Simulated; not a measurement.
## What each level of theory costs: C10H16, SMILES C1C2CC3CC1CC(C2)C3, on 1 × H100

Program: an electronic-structure code. No other job shared the machine, and each run was timed once from launch to exit. Hardware: a node with eight NVIDIA H100 80GB cards and 96 AMD EPYC 7R13 cores; a node with four NVIDIA GB200 cards and 144 Grace (Neoverse V2) cores. Times and memory are rounded to two significant figures, and ratios are formed from the unrounded values. A row is a single run, so small differences between rows aren't established. System services beside the runs took up to 4 cores (rounded up). Runs with a thread on every core shared the cores with them. Precision is the program's default, which can work at lower precision in parts of a run. Card memory is the largest of readings taken every 0.4 s, so short peaks can be missed, and it isn't given for runs under about 3 s. It shows what a run took, which needn't be the least that it can run in: the program holds more work at once where threads and free memory allow. The program fits or factors the two-electron integrals of a Gaussian basis by default. It has two schemes, and a run can build a set of factors by either or by both: the log gives each set's size, with a bound on the integrals' error for one scheme and none for the other.

The first rung is HF.

Commands are shown without the flags for output files and display.

| Quantity | Value |
| --- | --- |
| atoms | 26 |
| electrons | 76 |
| basis | cc-pvtz |
| basis functions | 524 |
| integral factors (in one run; the count can differ a little by machine) | 3130 (no error bound) |

Input:

```yaml
crystal:
  periodic: [false, false, false]
  atoms:
    - { symbol: C, position_ang: [-1.6700, -0.4000, -0.4500] }
    - { symbol: C, position_ang: [-1.2400, 0.8800, 0.2900] }
    - { symbol: C, position_ang: [-0.5600, 0.4900, 1.6100] }
    # ... 22 more atoms, left out here ...
    - { symbol: H, position_ang: [2.0000, 1.3000, 0.9800] }
basis:
  gaussian: { orbitals: cc-pvtz }
hamiltonian: { xc: hf }
```

Command for every rung:

```bash
dft run input.yaml --backend cuda --devices 1
```

Lines that stand in the other rungs' inputs in place of, or beside, those above:

```yaml
# PBE
hamiltonian: { xc: pbe }
# r2SCAN
hamiltonian: { xc: r2scan }
# PBE0
hamiltonian: { xc: pbe0 }
# wB97M-V
hamiltonian: { xc: { name: wB97M-V } }
# MP2
correlation: { method: mp2 }
# (no hamiltonian line)
# RPA on PBE0
hamiltonian: { xc: pbe0 }
correlation: { method: rpa }
# CCSD(T)
correlation: { method: ccsd_t }
# (no hamiltonian line)
```

| level | wall time | stage clocks | of them the mean-field stage | outside them | integral factors | SCF iterations | threads | host memory (GiB) | fullest card (GiB) | remarks |
| --- | --- | --- | --- | --- | --- | --- | --- | --- | --- | --- |
| HF | 2.2 s | 1.1 s |  | 1.1 s | 3130 (no error bound) | 12 | 96 | 1.1 |  |  |
| PBE0 | 2.5 s | 1.4 s |  | 1.1 s | 2690 (no error bound) | 16 | 96 | 1.1 |  |  |
| PBE | 2.5 s | 1.4 s |  | 1.2 s | 2600 (no error bound) | 18 | 96 | 1.1 |  |  |
| MP2 | 2.6 s | 1.6 s | 1.5 s | 1.0 s | 2978 (error up to 8.5e-4 eV) | 15 | 96 | 1.1 |  |  |
| r2SCAN | 2.8 s | 1.6 s |  | 1.1 s | 2600 (no error bound) | 19 | 96 | 1.1 |  |  |
| wB97M-V | 3.6 s | 2.4 s |  | 1.1 s | 2600 (no error bound) and 716 (error up to 3.5e-6 eV) | 16 | 96 | 1.3 | 8.5 |  |
| CCSD(T) | 29 s | 27 s | 1.7 s | 2.1 s | 2978 (error up to 8.5e-4 eV) | 23 | 96 | 1.1 | 45 | 120 GiB on a larger card |

The stage clocks are the program's own, summed: the mean-field stage and the correlated steps. The mean-field stage is one clock over all work up to the reference state: integrals, SCF, tests for a lower state where a run makes them, the wait for a card to open. The correlated steps include the solver's set-up. Outside lie the rest of start-up and exit.

SCF iterations count the mean-field evaluations that the program logged over all starts and steps, those after a first convergence included. Functionals ending in -V hold the non-local VV10 term, a sum over pairs of grid points whose cost follows the grid and not the basis. Correlated methods freeze the cores.

«a GiB on a larger card»: the same input took a GiB on a card with more memory, about as much as this card has or more, so this run may have been limited by memory. Rows whose remarks tell of memory aren't like for like with rows without.

The logs of these runs don't tell the arithmetic, which the program chooses by machine, so the machines needn't compute or store alike.

The correlated rungs have a mean-field stage of their own, with their own integral factors and tests, which can cost more than the first rung's, so the added time isn't the cost of correlation alone.

Of the 29 s of CCSD(T), the CCSD cycles take 11 s and (T) 14 s.

The first rung takes only 2.2 s, 1.1 s of it on the stage clocks, in a single run. That is too short to divide by, since fixed costs and noise weigh heavily on it, so no ratios to it are given. The cost of one level against another in a larger system can differ much from what these times suggest.

The same inputs on other machines (1 × GB200: dft run input.yaml --backend cuda --devices 1). Wall time, with the stage clocks in brackets, then large parts of it, card memory and remarks (warnings on the input's settings that the first machine's log also gives are left out). A blank cell is a run that wasn't made, didn't finish or can't be compared:

| level | 1 × GB200 |
| --- | --- |
| CCSD(T) | 13 s (12 s; mean-field stage 2.0 s; CCSD cycles 1.9 s; (T) 7.4 s; 120 GiB) |
| HF | 1.7 s (1.1 s) |
| MP2 | 2.5 s (1.8 s; mean-field stage 1.8 s) |
| PBE | 2.5 s (1.9 s) |
| PBE0 | 2.6 s (2.0 s) |
| RPA on PBE0 | 3.6 s (2.9 s; mean-field stage 2.7 s; 7.7 GiB) |
| r2SCAN | 2.9 s (2.3 s) |
| wB97M-V | 3.8 s (3.2 s; 8.8 GiB) |

On some of these machines the first rung is short, so ratios to it would be rough, and on cards its stage clocks hold the wait for the card to open.

**Question.** How long does RPA on PBE0 take on 1 × H100?

**Answer.** 3.9 s, against 2.2 s for the first rung, in 18 SCF iterations against 12; peak host memory 3.4 GiB, 8.6 GiB on the fullest card. Of the wall time 2.7 s is on the stage clocks and 1.2 s outside. On the stage clocks alone it is 2.7 s against 1.1 s. The mean-field stage takes 2.4 s, the correlated steps 0.34 s. The mean-field stage holds the wait for the card to open, which has no clock of its own, so a stage this short says little about the card's speed. Its integral factors: 2978 (error up to 8.5e-4 eV); in the first rung: 3130 (no error bound).
